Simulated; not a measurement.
# Ca2CO3: the cost of one run

Program: an electronic-structure code. Level of theory: DFT PBE, scalar-relativistic, plane waves, PAW. These are calculated values, not measurements.

The COD cell was measured well above room temperature, so it is larger than a cold one.

3 further runs of the same task are left out: 1 that didn't finish, 2 set aside as unsound or not needed.

## 1. The structure to begin with

The structure is cubic, space group Fm-3m (No. 225). The conventional cell has a = 4.898 Å, b = 4.898 Å, c = 4.898 Å, α = 90.00°, β = 90.00°, γ = 90.00°. Around Ca (site symmetry m-3m) lie 6 O at 2.45 Å. O (site symmetry m-3m) has 6 Ca at 2.45 Å as nearest neighbours.

As a file:

```cif
data_structure
_symmetry_space_group_name_H-M 'Fm-3m'
_symmetry_Int_Tables_number 225
_cell_length_a 4.8980
_cell_length_b 4.8980
_cell_length_c 4.8980
_cell_angle_alpha 90.000
_cell_angle_beta 90.000
_cell_angle_gamma 90.000
_cell_volume 117.50
loop_
_atom_site_label
_atom_site_type_symbol
_atom_site_symmetry_multiplicity
_atom_site_Wyckoff_symbol
_atom_site_fract_x
_atom_site_fract_y
_atom_site_fract_z
_atom_site_occupancy
Ca1 Ca 4 a 0.00000 0.00000 0.00000 1
O1 O 4 b 0.50000 0.00000 0.00000 1
```

Source of the structure: the Crystallography Open Database.

## 7. Setting up the map

Atoms count from 1 in the order of the input.

CO is moved over the surface cell; relaxed at each place: the height of the adsorbate's atoms; substrate rigid; the origin of the map has the adsorbate above Ca4.

The axes are (1) position of C5 along the first surface vector, from above Ca4: 6 values from 0.000 to 0.833, periodic; (2) position of C5 along the second surface vector, from above Ca4: 6 values from 0.000 to 0.833, periodic.

Relaxed at each point: the height of the adsorbate's atoms; substrate rigid. Points are written as (first, second).

The two vectors of the plane (Å): (3.416, 0.000, 0.000); (-1.708, 2.958, 0.000).

(The set-up runs are not shown.)

## 8. Grid point (0/6, 0/6) of the map's two axes

Contents of input.yaml:

```yaml
crystal:
  lattice:
    - [3.4159757625, 0.0, 0.0]
    - [-1.7079878813, 2.9583217891, 0.0]
    - [0.0, 0.0, 20.9417418578]
  atoms:
    - { symbol: O, position: [0.3333333333, 0.6666666667, 0.191006079] }
    - { symbol: Ca, position: [0.6666666667, 0.3333333333, 0.2575987376] }
    - { symbol: O, position: [0.0, 0.0, 0.3481585139] }
    - { symbol: Ca, position: [0.3333333333, 0.6666666667, 0.3959432751] }
    - { symbol: C, position: [0.3333333333, 0.6666666667, 0.5191421961] }
    - { symbol: O, position: [0.3333333333, 0.6666666667, 0.5740564438] }
basis:
  ecutwfc: 420
kpoints:
  mp_grid: { grid: [9, 9, 1] }
hamiltonian:
  xc: pbe
scf:
  occupations: { method: gaussian, width: 0.05 }
output:
  forces: true
  eigenvalues: true
relax:
  adjacent_minimum: "off"
  f_tol: 0.025
  max_steps: 16
  constraints: [{ sites: [0, 1, 2, 3] }, { sites: [4, 5], fix: xy }]
efield:
  axis: 3
  dipole_correction: true
  ramp_width: 0.04
```

The run is started by

```bash
$ dft run input.yaml --threads 1 --pin off --max-ram 3072MiB --backend cpu --events-out ev --progress --plain --runs-dir out
```

What time and memory should one allow on 1 thread of Intel Xeon Platinum 8259CL at 2.50GHz (Skylake/Cascade Lake), shared host?

About 45 s, with a peak of 0.46 GiB.
